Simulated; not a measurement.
# Si63C64 defect cell: magnetic states


Method: DFT PBE, scalar-relativistic, plane waves, PAW.

1 further run of the same task is left out (it didn't finish).

### Step 1. The structure to begin with

The structure is trigonal, space group P3m1 (No. 156). Conventional cell: a = 12.316 Å, b = 12.316 Å, c = 10.080 Å, α = 90.00°, β = 90.00°, γ = 120.00°. C (site symmetry m) is surrounded by 3 Si at 1.88 to 1.90 Å. Around C (site symmetry 3m) lie 3 Si at 1.89 Å. Around Si (site symmetry 1) lie 4 C at 1.88 to 1.89 Å. Si (site symmetry m) has 4 C at 1.89 to 1.90 Å as nearest neighbours. C (site symmetry 3m) is surrounded by 4 Si at 1.89 Å. C (site symmetry m) is surrounded by 4 Si at 1.88 to 1.90 Å. C (site symmetry 1) is surrounded by 4 Si at 1.89 Å. Only part of the 39 independent sites is listed.

The input asks for a charge of -1 e on the cell.

Coordinates:

```
C Si
1.0
    12.31600    0.00000    0.00000
    -6.15800   10.66597    0.00000
     0.00000    0.00000   10.08000
C Si
64 63
Direct
  0.16667 0.08333 0.74980
  0.91667 0.08333 0.74980
  0.91667 0.83333 0.74980
  0.00000 0.00000 0.50050
  0.00000 0.00000 0.00050
  0.16667 0.33333 0.74980
  0.16667 0.83333 0.74980
  0.66667 0.83333 0.74980
  0.00000 0.25000 0.50050
  0.00000 0.75000 0.50050
  0.25000 0.00000 0.50050
  0.25000 0.25000 0.50050
  0.75000 0.00000 0.50050
  0.75000 0.75000 0.50050
  0.00000 0.25000 0.00050
  0.00000 0.75000 0.00050
  0.25000 0.00000 0.00050
  0.25000 0.25000 0.00050
  0.75000 0.00000 0.00050
  0.75000 0.75000 0.00050
  0.41667 0.08333 0.74980
  0.41667 0.33333 0.74980
  0.66667 0.08333 0.74980
  0.66667 0.58333 0.74980
  0.91667 0.33333 0.74980
  0.91667 0.58333 0.74980
  0.08333 0.16667 0.24980
  0.08333 0.91667 0.24980
  0.83333 0.91667 0.24980
  0.25000 0.50000 0.50050
  0.25000 0.75000 0.50050
  0.50000 0.25000 0.50050
  0.50000 0.75000 0.50050
  0.75000 0.25000 0.50050
  0.75000 0.50000 0.50050
  0.33333 0.16667 0.24980
  0.83333 0.16667 0.24980
  0.83333 0.66667 0.24980
  0.25000 0.50000 0.00050
  0.25000 0.75000 0.00050
  0.50000 0.25000 0.00050
  0.50000 0.75000 0.00050
  0.75000 0.25000 0.00050
  0.75000 0.50000 0.00050
  0.16667 0.58333 0.74980
  0.41667 0.58333 0.74980
  0.41667 0.83333 0.74980
  0.00000 0.50000 0.50050
  0.50000 0.00000 0.50050
  0.50000 0.50000 0.50050
  0.08333 0.41667 0.24980
  0.08333 0.66667 0.24980
  0.33333 0.41667 0.24980
  0.33333 0.91667 0.24980
  0.58333 0.66667 0.24980
  0.58333 0.91667 0.24980
  0.00000 0.50000 0.00050
  0.50000 0.00000 0.00050
  0.50000 0.50000 0.00050
  0.66667 0.33333 0.74980
  0.58333 0.16667 0.24980
  0.58333 0.41667 0.24980
  0.83333 0.41667 0.24980
  0.33333 0.66667 0.24980
  0.00000 0.25000 0.68790
  0.00000 0.75000 0.68790
  0.25000 0.00000 0.68790
  0.25000 0.25000 0.68790
  0.75000 0.00000 0.68790
  0.75000 0.75000 0.68790
  0.16667 0.08333 0.93780
  0.91667 0.08333 0.93780
  0.91667 0.83333 0.93780
  0.08333 0.16667 0.43780
  0.08333 0.91667 0.43780
  0.83333 0.91667 0.43780
  0.16667 0.33333 0.93780
  0.16667 0.83333 0.93780
  0.66667 0.83333 0.93780
  0.33333 0.16667 0.43780
  0.83333 0.16667 0.43780
  0.83333 0.66667 0.43780
  0.00000 0.00000 0.18790
  0.25000 0.50000 0.68790
  0.25000 0.75000 0.68790
  0.50000 0.25000 0.68790
  0.50000 0.75000 0.68790
  0.75000 0.25000 0.68790
  0.75000 0.50000 0.68790
  0.41667 0.08333 0.93780
  0.41667 0.33333 0.93780
  0.66667 0.08333 0.93780
  0.66667 0.58333 0.93780
  0.91667 0.33333 0.93780
  0.91667 0.58333 0.93780
  0.08333 0.41667 0.43780
  0.08333 0.66667 0.43780
  0.33333 0.41667 0.43780
  0.33333 0.91667 0.43780
  0.58333 0.66667 0.43780
  0.58333 0.91667 0.43780
  0.00000 0.25000 0.18790
  0.00000 0.75000 0.18790
  0.25000 0.00000 0.18790
  0.25000 0.25000 0.18790
  0.75000 0.00000 0.18790
  0.75000 0.75000 0.18790
  0.00000 0.50000 0.68790
  0.50000 0.00000 0.68790
  0.50000 0.50000 0.68790
  0.16667 0.58333 0.93780
  0.41667 0.58333 0.93780
  0.41667 0.83333 0.93780
  0.58333 0.16667 0.43780
  0.58333 0.41667 0.43780
  0.83333 0.41667 0.43780
  0.25000 0.50000 0.18790
  0.25000 0.75000 0.18790
  0.50000 0.25000 0.18790
  0.50000 0.75000 0.18790
  0.75000 0.25000 0.18790
  0.75000 0.50000 0.18790
  0.66667 0.33333 0.93780
  0.33333 0.66667 0.43780
  0.00000 0.50000 0.18790
  0.50000 0.00000 0.18790
  0.50000 0.50000 0.18790
```

### Step 2. Relaxing the atoms: Si63C64 defect cell, moments ++++, charge -1

File input.yaml:

```yaml
crystal:
  lattice:
    - [12.316, 0.0, 0.0]
    - [-6.158, 10.66596887, 0.0]
    - [0.0, 0.0, 10.08]
  atoms:
    - { symbol: C, position: [0.16666667, 0.08333333, 0.7498], spin: 0.75 }
    - { symbol: C, position: [0.91666667, 0.08333333, 0.7498], spin: 0.75 }
    - { symbol: C, position: [0.91666667, 0.83333333, 0.7498], spin: 0.75 }
    - { symbol: C, position: [0.0, 0.0, 0.5005], spin: 0.75 }
    - { symbol: Si, position: [0.0, 0.25, 0.6879] }
    - { symbol: Si, position: [0.0, 0.75, 0.6879] }
    - { symbol: Si, position: [0.25, 0.0, 0.6879] }
    - { symbol: Si, position: [0.25, 0.25, 0.6879] }
    - { symbol: Si, position: [0.75, 0.0, 0.6879] }
    - { symbol: Si, position: [0.75, 0.75, 0.6879] }
    - { symbol: Si, position: [0.16666667, 0.08333333, 0.9378] }
    - { symbol: Si, position: [0.91666667, 0.08333333, 0.9378] }
    - { symbol: Si, position: [0.91666667, 0.83333333, 0.9378] }
    - { symbol: Si, position: [0.08333333, 0.16666667, 0.4378] }
    - { symbol: Si, position: [0.08333333, 0.91666667, 0.4378] }
    - { symbol: Si, position: [0.83333333, 0.91666667, 0.4378] }
    - { symbol: C, position: [0.0, 0.0, 0.0005] }
    - { symbol: C, position: [0.16666667, 0.33333333, 0.7498] }
    - { symbol: C, position: [0.16666667, 0.83333333, 0.7498] }
    - { symbol: C, position: [0.66666667, 0.83333333, 0.7498] }
    - { symbol: C, position: [0.0, 0.25, 0.5005] }
    - { symbol: C, position: [0.0, 0.75, 0.5005] }
    - { symbol: C, position: [0.25, 0.0, 0.5005] }
    - { symbol: C, position: [0.25, 0.25, 0.5005] }
    - { symbol: C, position: [0.75, 0.0, 0.5005] }
    - { symbol: C, position: [0.75, 0.75, 0.5005] }
    - { symbol: Si, position: [0.16666667, 0.33333333, 0.9378] }
    - { symbol: Si, position: [0.16666667, 0.83333333, 0.9378] }
    - { symbol: Si, position: [0.66666667, 0.83333333, 0.9378] }
    - { symbol: Si, position: [0.33333333, 0.16666667, 0.4378] }
    - { symbol: Si, position: [0.83333333, 0.16666667, 0.4378] }
    - { symbol: Si, position: [0.83333333, 0.66666667, 0.4378] }
    - { symbol: C, position: [0.0, 0.25, 0.0005] }
    - { symbol: C, position: [0.0, 0.75, 0.0005] }
    - { symbol: C, position: [0.25, 0.0, 0.0005] }
    - { symbol: C, position: [0.25, 0.25, 0.0005] }
    - { symbol: C, position: [0.75, 0.0, 0.0005] }
    - { symbol: C, position: [0.75, 0.75, 0.0005] }
    - { symbol: C, position: [0.41666667, 0.08333333, 0.7498] }
    - { symbol: C, position: [0.41666667, 0.33333333, 0.7498] }
    - { symbol: C, position: [0.66666667, 0.08333333, 0.7498] }
    - { symbol: C, position: [0.66666667, 0.58333333, 0.7498] }
    - { symbol: C, position: [0.91666667, 0.33333333, 0.7498] }
    - { symbol: C, position: [0.91666667, 0.58333333, 0.7498] }
    - { symbol: C, position: [0.08333333, 0.16666667, 0.2498] }
    - { symbol: C, position: [0.08333333, 0.91666667, 0.2498] }
    - { symbol: C, position: [0.83333333, 0.91666667, 0.2498] }
    - { symbol: Si, position: [0.0, 0.0, 0.1879] }
    - { symbol: Si, position: [0.25, 0.5, 0.6879] }
    - { symbol: Si, position: [0.25, 0.75, 0.6879] }
    - { symbol: Si, position: [0.5, 0.25, 0.6879] }
    - { symbol: Si, position: [0.5, 0.75, 0.6879] }
    - { symbol: Si, position: [0.75, 0.25, 0.6879] }
    - { symbol: Si, position: [0.75, 0.5, 0.6879] }
    - { symbol: Si, position: [0.41666667, 0.08333333, 0.9378] }
    - { symbol: Si, position: [0.41666667, 0.33333333, 0.9378] }
    - { symbol: Si, position: [0.66666667, 0.08333333, 0.9378] }
    - { symbol: Si, position: [0.66666667, 0.58333333, 0.9378] }
    - { symbol: Si, position: [0.91666667, 0.33333333, 0.9378] }
    - { symbol: Si, position: [0.91666667, 0.58333333, 0.9378] }
    - { symbol: Si, position: [0.08333333, 0.41666667, 0.4378] }
    - { symbol: Si, position: [0.08333333, 0.66666667, 0.4378] }
    - { symbol: Si, position: [0.33333333, 0.41666667, 0.4378] }
    - { symbol: Si, position: [0.33333333, 0.91666667, 0.4378] }
    - { symbol: Si, position: [0.58333333, 0.66666667, 0.4378] }
    - { symbol: Si, position: [0.58333333, 0.91666667, 0.4378] }
    - { symbol: C, position: [0.25, 0.5, 0.5005] }
    - { symbol: C, position: [0.25, 0.75, 0.5005] }
    - { symbol: C, position: [0.5, 0.25, 0.5005] }
    - { symbol: C, position: [0.5, 0.75, 0.5005] }
    - { symbol: C, position: [0.75, 0.25, 0.5005] }
    - { symbol: C, position: [0.75, 0.5, 0.5005] }
    - { symbol: C, position: [0.33333333, 0.16666667, 0.2498] }
    - { symbol: C, position: [0.83333333, 0.16666667, 0.2498] }
    - { symbol: C, position: [0.83333333, 0.66666667, 0.2498] }
    - { symbol: Si, position: [0.0, 0.25, 0.1879] }
    - { symbol: Si, position: [0.0, 0.75, 0.1879] }
    - { symbol: Si, position: [0.25, 0.0, 0.1879] }
    - { symbol: Si, position: [0.25, 0.25, 0.1879] }
    - { symbol: Si, position: [0.75, 0.0, 0.1879] }
    - { symbol: Si, position: [0.75, 0.75, 0.1879] }
    - { symbol: Si, position: [0.0, 0.5, 0.6879] }
    - { symbol: Si, position: [0.5, 0.0, 0.6879] }
    - { symbol: Si, position: [0.5, 0.5, 0.6879] }
    - { symbol: C, position: [0.25, 0.5, 0.0005] }
    - { symbol: C, position: [0.25, 0.75, 0.0005] }
    - { symbol: C, position: [0.5, 0.25, 0.0005] }
    - { symbol: C, position: [0.5, 0.75, 0.0005] }
    - { symbol: C, position: [0.75, 0.25, 0.0005] }
    - { symbol: C, position: [0.75, 0.5, 0.0005] }
    - { symbol: C, position: [0.16666667, 0.58333333, 0.7498] }
    - { symbol: C, position: [0.41666667, 0.58333333, 0.7498] }
    - { symbol: C, position: [0.41666667, 0.83333333, 0.7498] }
    - { symbol: C, position: [0.0, 0.5, 0.5005] }
    - { symbol: C, position: [0.5, 0.0, 0.5005] }
    - { symbol: C, position: [0.5, 0.5, 0.5005] }
    - { symbol: C, position: [0.08333333, 0.41666667, 0.2498] }
    - { symbol: C, position: [0.08333333, 0.66666667, 0.2498] }
    - { symbol: C, position: [0.33333333, 0.41666667, 0.2498] }
    - { symbol: C, position: [0.33333333, 0.91666667, 0.2498] }
    - { symbol: C, position: [0.58333333, 0.66666667, 0.2498] }
    - { symbol: C, position: [0.58333333, 0.91666667, 0.2498] }
    - { symbol: Si, position: [0.16666667, 0.58333333, 0.9378] }
    - { symbol: Si, position: [0.41666667, 0.58333333, 0.9378] }
    - { symbol: Si, position: [0.41666667, 0.83333333, 0.9378] }
    - { symbol: Si, position: [0.58333333, 0.16666667, 0.4378] }
    - { symbol: Si, position: [0.58333333, 0.41666667, 0.4378] }
    - { symbol: Si, position: [0.83333333, 0.41666667, 0.4378] }
    - { symbol: C, position: [0.0, 0.5, 0.0005] }
    - { symbol: C, position: [0.5, 0.0, 0.0005] }
    - { symbol: C, position: [0.5, 0.5, 0.0005] }
    - { symbol: C, position: [0.66666667, 0.33333333, 0.7498] }
    - { symbol: Si, position: [0.25, 0.5, 0.1879] }
    - { symbol: Si, position: [0.25, 0.75, 0.1879] }
    - { symbol: Si, position: [0.5, 0.25, 0.1879] }
    - { symbol: Si, position: [0.5, 0.75, 0.1879] }
    - { symbol: Si, position: [0.75, 0.25, 0.1879] }
    - { symbol: Si, position: [0.75, 0.5, 0.1879] }
    - { symbol: Si, position: [0.66666667, 0.33333333, 0.9378] }
    - { symbol: Si, position: [0.33333333, 0.66666667, 0.4378] }
    - { symbol: C, position: [0.58333333, 0.16666667, 0.2498] }
    - { symbol: C, position: [0.58333333, 0.41666667, 0.2498] }
    - { symbol: C, position: [0.83333333, 0.41666667, 0.2498] }
    - { symbol: Si, position: [0.0, 0.5, 0.1879] }
    - { symbol: Si, position: [0.5, 0.0, 0.1879] }
    - { symbol: Si, position: [0.5, 0.5, 0.1879] }
    - { symbol: C, position: [0.33333333, 0.66666667, 0.2498] }
magnetization:
  spin_polarized: true
total_charge: -1
scf:
  occupations:
    method: explicit
    values: { up: [[1, 1, 1, 1]], down: [[1, 0, 0, 0]] }
  n_extra_bands: 6
output:
  forces: true
  stress: false
  eigenvalues: true
kpoints:
  mp_grid: { grid: [1, 1, 1] }
hamiltonian:
  xc: pbe
relax:
  f_tol: 0.02
  max_steps: 60
```

Run with:

```
dft run input.yaml --threads 8 --pin off --max-ram 18432MiB --backend cpu --events-out ev --progress --plain --runs-dir out
```

Standard output:

```text
Warning: RAYON_NUM_THREADS=8 ignored (pool sized by the plan → 8); use --threads N
scf.n_extra_bands = 6 over 256 filled bands (N_el = 509.0): the run solves 262 bands
Engine: dft, x86_64-unknown-linux-gnu
Pseudopotentials: kind: paw
Pseudopotential: C, paw, valence charge 4, recommended cutoff 420 eV (normal), C.paw
Pseudopotential: Si, paw, valence charge 4, recommended cutoff 420 eV (normal), Si.paw
Functional definition: PBE
  parameter kappa = 0.804
  parameter beta = 0.06672455060314922
  exchange = pbe_x(kappa = kappa, mu = beta*pi^2/3)
  correlation = pbe_c(beta = beta)
Crystal: 127 atoms, lattice volume = 1324.130 Å³
Basis set: ecut = 420 eV, 25935 PW (Γ), exchange–correlation on 180×180×144 points (8 copies of the dense FFT grid, shifted against one another)
Bands: 262, of which v1, the nominal top of the filled ones, is band 255 counted from 1 (254 counted from 0)
Symmetry: 6 space group operations
Space group: P3m1 (ITA 156), of the structure as read, at distance tolerance 1.1e-4 Å
Magnetic group: BNS 156.49 (UNI 1279), of the structure as read, at distance tolerance 1.1e-4 Å
k-points: 1
Non-local potential: C, projectors of the file, l = 0: 2, l = 1: 2, l = 2: 1
Non-local potential: Si, projectors of the file, l = 0: 2, l = 1: 2, l = 2: 2
PAW form: soft (Blöchl's): semilocal exchange-correlation on the pseudo side does not see the compensation charge
PAW one-centre angular grid: C, 110 points (default); XC on 64 Gauss nodes
PAW one-centre angular grid: Si, 110 points (default); XC on 64 Gauss nodes
Initial density: superposition of atomic densities (chi_scale 0.1, normalization cell)
Starting moments: Σ|m| = 3 μB on 4 of 127 sites
Initial wavefunctions: pseudopotential atomic-orbital guess
Functional: x = pbe(κ = 0.804, μ = 0.2195149727645171), c = pbe(β = 0.06672455060314922)
SCF iter   1: F=—  HF=-56231.046564 eV  |F-HF|=—  |Δ(HF+E_count)|=         —  Δρ=7.57e-2 (↑7.56e-2 ↓7.57e-2)  dr2=3.67e2  dr2_m=3.90e-1  M=3.000 μB ∫|m|=3.186 μB  β_m=1.00  ethr=3.10e-3  ⟨swp⟩=7.0  Hψ=2888  notcnv=0
preconditioner: auto → Resta (q_TF=auto, 2.326 Å⁻¹)  ε∞=7.5  [insulator: Δε(μ)=0.649 eV  Ē_g=9.058 eV  n_scr=276 (ndim 8)  ℏωp=23.0 eV  f_vac=0.000  ε∞_Penn≈7.5]
spin=Collinear: Resta preconditioning applied to the charge; magnetization (m = ρ↑ − ρ↓) channel mixes plain (no charge-response kernel on spin).
SCF iter   2: F=—  HF=-56156.463636 eV  |F-HF|=—  |Δ(HF+E_count)|=    7.46e1  Δρ=4.42e-2 (↑4.42e-2 ↓4.40e-2)  dr2=1.25e2  dr2_m=1.92e-2  M=3.000 μB ∫|m|=3.181 μB  β_m=1.00  ethr=3.10e-3  ⟨swp⟩=2.5  Hψ=1206  notcnv=0  defer=3
SCF iter   3: F=—  HF=-56120.721161 eV  |F-HF|=—  |Δ(HF+E_count)|=    3.57e1  Δρ=1.48e-2 (↑1.46e-2 ↓1.48e-2)  dr2=6.92e0  dr2_m=2.89e-3  M=3.000 μB ∫|m|=3.354 μB  β_m=0.30  ethr=3.10e-3  ⟨swp⟩=4.5  Hψ=1339  notcnv=0  defer=3
SCF iter   4: F=—  HF=-56119.822089 eV  |F-HF|=—  |Δ(HF+E_count)|=   8.99e-1  Δρ=3.46e-3 (↑3.46e-3 ↓3.41e-3)  dr2=4.59e-1  dr2_m=8.91e-4  M=3.000 μB ∫|m|=3.203 μB  β_m=0.30  ethr=1.36e-3  ⟨swp⟩=2.0  Hψ=696  notcnv=0  defer=3
SCF iter   5: F=—  HF=-56119.897441 eV  |F-HF|=—  |Δ(HF+E_count)|=   7.54e-2  Δρ=1.44e-3 (↑1.44e-3 ↓1.44e-3)  dr2=6.04e-2  dr2_m=4.06e-4  M=3.000 μB ∫|m|=3.204 μB  β_m=0.30  ethr=9.01e-5  ⟨swp⟩=2.5  Hψ=973  notcnv=0  defer=3
Mixer restart at iter 5: flushing history
spin-set hold released at iteration 5 (site moments contracting): the magnetisation degrees of freedom join the quasi-Newton model from the next iteration; the mixer history was flushed
SCF iter   6: F=—  HF=-56119.904139 eV  |F-HF|=—  |Δ(HF+E_count)|=   6.70e-3  Δρ=1.11e-3 (↑1.10e-3 ↓1.11e-3)  dr2=3.75e-2  dr2_m=2.43e-4  M=3.000 μB ∫|m|=3.207 μB  β_m=0.65  ethr=1.19e-5  ⟨swp⟩=2.0  Hψ=533  notcnv=0  defer=3
SCF iter   7: F=—  HF=-56119.929384 eV  |F-HF|=—  |Δ(HF+E_count)|=   2.52e-2  Δρ=1.42e-4 (↑1.42e-4 ↓1.41e-4)  dr2=1.27e-3  dr2_m=7.41e-6  M=3.000 μB ∫|m|=3.219 μB  β_m=0.79  ethr=7.36e-6  ⟨swp⟩=2.0  Hψ=1042  notcnv=0  defer=3
[... 245 lines left out ...]
    - { symbol: Si, position: [0.0003767095885049837, 0.25032416634622295, 0.18788544805399404] }
    - { symbol: Si, position: [0.0003767095885050531, 0.750052543242282, 0.18788544805399404] }
    - { symbol: Si, position: [0.249947456757718, -0.0003767095885050213, 0.18788544805399404] }
    - { symbol: Si, position: [0.24994745675771796, 0.25032416634622295, 0.18788544805399404] }
    - { symbol: Si, position: [0.749675833653777, -0.00037670958850502144, 0.18788544805399404] }
    - { symbol: Si, position: [0.749675833653777, 0.750052543242282, 0.18788544805399404] }
    - { symbol: Si, position: [0.00043217164665340646, 0.5002160858233268, 0.6874408984319569] }
    - { symbol: Si, position: [0.49978391417667334, -0.0004321716466533745, 0.6874408984319569] }
    - { symbol: Si, position: [0.49978391417667334, 0.5002160858233268, 0.6874408984319569] }
    - { symbol: C, position: [0.2500221697137351, 0.5000443394274702, 0.0006266141688139405] }
    - { symbol: C, position: [0.2500221697137351, 0.7499778302862649, 0.0006266141688139406] }
    - { symbol: C, position: [0.49991181364170983, 0.2499559068208549, 0.0003549455129916935] }
    - { symbol: C, position: [0.49995566057252977, 0.7499778302862649, 0.0006266141688139405] }
    - { symbol: C, position: [0.750044093179145, 0.2499559068208549, 0.0003549455129916935] }
    - { symbol: C, position: [0.750044093179145, 0.5000881863582901, 0.00035494551299169357] }
    - { symbol: C, position: [0.16693064191743207, 0.5834653209587161, 0.7496086490971154] }
    - { symbol: C, position: [0.416534679041284, 0.5834653209587161, 0.7496086490971154] }
    - { symbol: C, position: [0.41653467904128394, 0.8330693580825679, 0.7496086490971154] }
    - { symbol: C, position: [0.00016332412868913515, 0.5000816620643446, 0.5002842458320969] }
    - { symbol: C, position: [0.49991833793565543, -0.00016332412868911629, 0.5002842458320969] }
    - { symbol: C, position: [0.49991833793565543, 0.5000816620643446, 0.5002842458320969] }
    - { symbol: C, position: [0.08349282917581805, 0.41709911487474316, 0.24981322037592843] }
    - { symbol: C, position: [0.08349282917581813, 0.6663937143010747, 0.24981322037592843] }
    - { symbol: C, position: [0.33360628569892503, 0.41709911487474316, 0.24981322037592843] }
    - { symbol: C, position: [0.33360628569892503, 0.9165071708241818, 0.24981322037592843] }
    - { symbol: C, position: [0.5829008851252568, 0.6663937143010747, 0.24981322037592843] }
    - { symbol: C, position: [0.5829008851252568, 0.9165071708241818, 0.24981322037592843] }
    - { symbol: Si, position: [0.1666094955040229, 0.5833047477520115, 0.9380899978700539] }
    - { symbol: Si, position: [0.41669525224798853, 0.5833047477520115, 0.9380899978700539] }
    - { symbol: Si, position: [0.4166952522479885, 0.833390504495977, 0.9380899978700539] }
    - { symbol: Si, position: [0.583306275049364, 0.16661255009872822, 0.4381722531784073] }
    - { symbol: Si, position: [0.583306275049364, 0.41669372495063584, 0.4381722531784073] }
    - { symbol: Si, position: [0.8333874499012719, 0.41669372495063584, 0.4381722531784073] }
    - { symbol: C, position: [-0.00010636573777300651, 0.49994681713111344, 0.000543125494645955] }
    - { symbol: C, position: [0.5000531828688864, 0.00010636573777296817, 0.0005431254946459553] }
    - { symbol: C, position: [0.5000531828688864, 0.49994681713111344, 0.0005431254946459553] }
    - { symbol: C, position: [0.6666666666666665, 0.33333333333333326, 0.7493791100369451] }
    - { symbol: Si, position: [0.25001418903728856, 0.5000283780745771, 0.18772847713220817] }
    - { symbol: Si, position: [0.25001418903728856, 0.7499858109627113, 0.18772847713220817] }
    - { symbol: Si, position: [0.49978418366753585, 0.24989209183376793, 0.187598777599436] }
    - { symbol: Si, position: [0.49997162192542277, 0.7499858109627113, 0.18772847713220817] }
    - { symbol: Si, position: [0.7501079081662321, 0.24989209183376793, 0.187598777599436] }
    - { symbol: Si, position: [0.7501079081662321, 0.500215816332464, 0.187598777599436] }
    - { symbol: Si, position: [0.6666666666666665, 0.33333333333333326, 0.93779099123982] }
    - { symbol: Si, position: [0.33333333333333326, 0.6666666666666665, 0.4380876466009603] }
    - { symbol: C, position: [0.5833435809473728, 0.1666871618947456, 0.24954336278873568] }
    - { symbol: C, position: [0.5833435809473728, 0.4166564190526272, 0.24954336278873568] }
    - { symbol: C, position: [0.8333128381052545, 0.4166564190526272, 0.24954336278873568] }
    - { symbol: Si, position: [0.00011630671764686906, 0.5000581533588234, 0.18767261907743774] }
    - { symbol: Si, position: [0.4999418466411766, -0.00011630671764684513, 0.18767261907743774] }
    - { symbol: Si, position: [0.4999418466411766, 0.5000581533588234, 0.18767261907743774] }
    - { symbol: C, position: [0.33333333333333326, 0.6666666666666665, 0.24962512175732238] }
```

Wall time 48 s (8 threads of Intel Xeon Platinum 8488C (Sapphire Rapids), shared host); peak memory 2.6 GiB.

The steps of the relaxation:

```csv
step,E - E(step 1) (eV/cell),largest force component (eV/Å)
1,0.0000,1.8503
2,-0.6023,0.6968
3,-0.7725,0.0960
4,-0.7760,0.0174
5,-0.7760,0.0175
```

Step 1 is the start.

(Continued in part 2 of 2.)
